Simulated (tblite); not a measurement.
# GeH2OF2 (SMILES [OH][GeH]([F])[F]): IPEA1-xTB (ALPB hexane, solution state reference)

What is the vertical electron affinity of GeH2OF2 at IPEA1-xTB (ALPB hexane, solution state reference)? Input form: a Python script.

Program for the calculation: tblite 0.8.0.

3 further runs of the same task are left out: 1 that didn't finish, 2 set aside as unsound or not needed.

## Step 1: Starting point

GeH2OF2: 6 atoms, total charge 0, spin state singlet. SMILES: `[OH][GeH]([F])[F]`. The coordinates come from a PBE0-D4/def2-TZVP relaxation. This is one conformer, not always the lowest.

Bond lengths: O1–Ge2 1.742 Å, Ge2–F3 1.720 Å, Ge2–F4 1.720 Å, O1–H5 0.961 Å, Ge2–H6 1.516 Å. Angles: O1–Ge2–F3 109.3°, O1–Ge2–F4 109.3°, F3–Ge2–F4 103.5°, O1–Ge2–H6 111.4°, F3–Ge2–H6 111.5°, F4–Ge2–H6 111.5°, Ge2–O1–H5 114.0°.

## Step 2: A single-point energy at IPEA1-xTB (ALPB hexane, solution state reference)

The input, calc.py:

```python
import json
import numpy as np
from tblite.interface import Calculator
from tblite.interface import symbols_to_numbers

geometry = """
O      0.086400     1.049000    -0.909900
Ge     0.075900    -0.102300     0.396800
F      1.042800    -1.459100    -0.031500
F     -1.502300    -0.768100     0.556400
H     -0.207700     0.688000    -1.751000
H      0.546800     0.528400     1.692900
"""
lines = [l.split() for l in geometry.strip().splitlines()]
symbols = [l[0] for l in lines]
numbers = np.array(symbols_to_numbers(symbols))
positions = np.array([l[1:4] for l in lines], float) / 0.5291772

calc = Calculator("IPEA1-xTB", numbers, positions, charge=0, uhf=0)
calc.set("verbosity", 0)
calc.add("alpb-solvation", "hexane", "reference")
wfn = calc.singlepoint()

print(f"Total energy: {wfn.get('energy'):.8f} Eh")
eps = np.atleast_2d(wfn.get("orbital-energies")) * 27.211386
occ = np.atleast_2d(wfn.get("orbital-occupations"))
filled = occ.sum(axis=0) if eps.shape[0] == 1 else occ[0]
homo = np.nonzero(filled > 0.5)[0].max()
print(f"HOMO {eps[0, homo]:.4f} eV")
if homo + 1 < eps.shape[1]:
    print(f"LUMO {eps[0, homo + 1]:.4f} eV, gap {eps[0, homo + 1] - eps[0, homo]:.4f} eV")
mu = wfn.get("dipole") * 2.541746
print(f"|mu|: {np.linalg.norm(mu):.4f} D, components " + " ".join(f"{c:.4f}" for c in mu))
q = wfn.get("charges")
print("Charges:", " ".join(f"{s}{i + 1}={c:+.4f}" for i, (s, c) in enumerate(zip(symbols, q))))
out = {k: np.asarray(wfn.get(k)).tolist() for k in ("energy", "gradient", "charges", "dipole", "orbital-energies", "orbital-occupations")}
out.update(symbols=symbols, positions=(positions * 0.529177210903).tolist())
json.dump(out, open("results.json", "w"))
```

Run with:

```
python calc.py
```

Log:

```text
Total energy: -18.93294825 Eh
HOMO -14.7360 eV
LUMO -7.8425 eV, gap 6.8935 eV
|mu|: 2.0960 D, components 0.4022 1.9769 -0.5687
Charges: O1=-0.2471 Ge2=+0.2127 F3=-0.1730 F4=-0.1730 H5=+0.2807 H6=+0.0997
```

It took 0.16 s on 1 thread of Arm Neoverse V1, shared host.

## Step 3: The doublet anion

The input, job.py:

```python
import json
import numpy as np
from tblite.interface import Calculator

symbols = ["O", "Ge", "F", "F", "H", "H"]
numbers = np.array([8, 32, 9, 9, 1, 1])
positions = np.array([
    [0.086400, 1.049000, -0.909900],
    [0.075900, -0.102300, 0.396800],
    [1.042800, -1.459100, -0.031500],
    [-1.502300, -0.768100, 0.556400],
    [-0.207700, 0.688000, -1.751000],
    [0.546800, 0.528400, 1.692900],
]) / 0.5291772

calculator = Calculator("IPEA1-xTB", numbers, positions, charge=-1, uhf=1)
calculator.set("verbosity", 0)
calculator.add("alpb-solvation", "hexane", "reference")
wfn = calculator.singlepoint()

print(f"E(total): {wfn.get('energy') * 27.211386:.8f} eV")
eps = np.atleast_2d(wfn.get("orbital-energies")) * 27.211386
occ = np.atleast_2d(wfn.get("orbital-occupations"))
filled = occ.sum(axis=0) if eps.shape[0] == 1 else occ[0]
homo = np.nonzero(filled > 0.5)[0].max()
print("  MO   occupation   energy/eV")
for i in range(max(0, homo - 4), min(eps.shape[1], homo + 5)):
    print(f"{i + 1:4d} {filled[i]:10.4f} {eps[0, i]:12.4f}")
mu = wfn.get("dipole") * 2.541746
print(f"dipole: {np.linalg.norm(mu):.4f} D, components " + " ".join(f"{c:.4f}" for c in mu))
q = wfn.get("charges")
print("Charges:", " ".join(f"{s}{i + 1}={c:+.4f}" for i, (s, c) in enumerate(zip(symbols, q))))
out = {k: np.asarray(wfn.get(k)).tolist() for k in ("energy", "gradient", "charges", "dipole", "orbital-energies", "orbital-occupations")}
out.update(symbols=symbols, positions=(positions * 0.529177210903).tolist())
json.dump(out, open("results.json", "w"))
```

Run with:

```
python job.py
```

Log:

```text
E(total): -520.75784969 eV
  MO   occupation   energy/eV
  10     2.0000     -12.2587
  11     2.0000     -11.7680
  12     2.0000     -11.1764
  13     2.0000     -10.7502
  14     1.0000      -3.5524
  15     0.0000      -2.3734
  16     0.0000      -1.1706
  17     0.0000      -1.1664
  18     0.0000       0.3208
dipole: 0.6811 D, components 0.0956 -0.0042 0.6743
Charges: O1=-0.3918 Ge2=+0.0728 F3=-0.3176 F4=-0.3177 H5=+0.0732 H6=-0.1189
```

Run time: 0.16 s. Hardware: 1 thread of Arm Neoverse V1, shared host.

## Step 4: Summary of results

Level: IPEA1-xTB (ALPB hexane, solution state reference).

```
                                            quantity         value
                       singlet GeH2OF2: total energy  -18.93295 Eh
                      singlet GeH2OF2: dipole moment        2.10 D
                        singlet GeH2OF2: HOMO energy     -14.74 eV
                        singlet GeH2OF2: LUMO energy      -7.84 eV
                      singlet GeH2OF2: HOMO–LUMO gap       6.89 eV
           singlet GeH2OF2: largest force on an atom    1.753 eV/Å
                         doublet anion: total energy  -19.13750 Eh
doublet anion: HOMO energy (as the program lists it)      -3.55 eV
doublet anion: LUMO energy (as the program lists it)      -2.37 eV
             doublet anion: largest force on an atom    2.846 eV/Å
   vertical electron affinity (to the doublet anion)      5.566 eV
```

What this shows: At fixed nuclei the extra electron is bound by 5.57 eV (128 kcal/mol). The largest force (singlet GeH2OF2) is 1.75 eV/Å: the shape isn't a stationary point for this species at this level. No empirical shift is applied, and without it xTB methods put this difference several eV too high. Mulliken charges (singlet GeH2OF2) run from -0.25 on O1 to +0.28 on H5. Mulliken charges (doublet anion) run from -0.39 on O1 to +0.07 on H5.
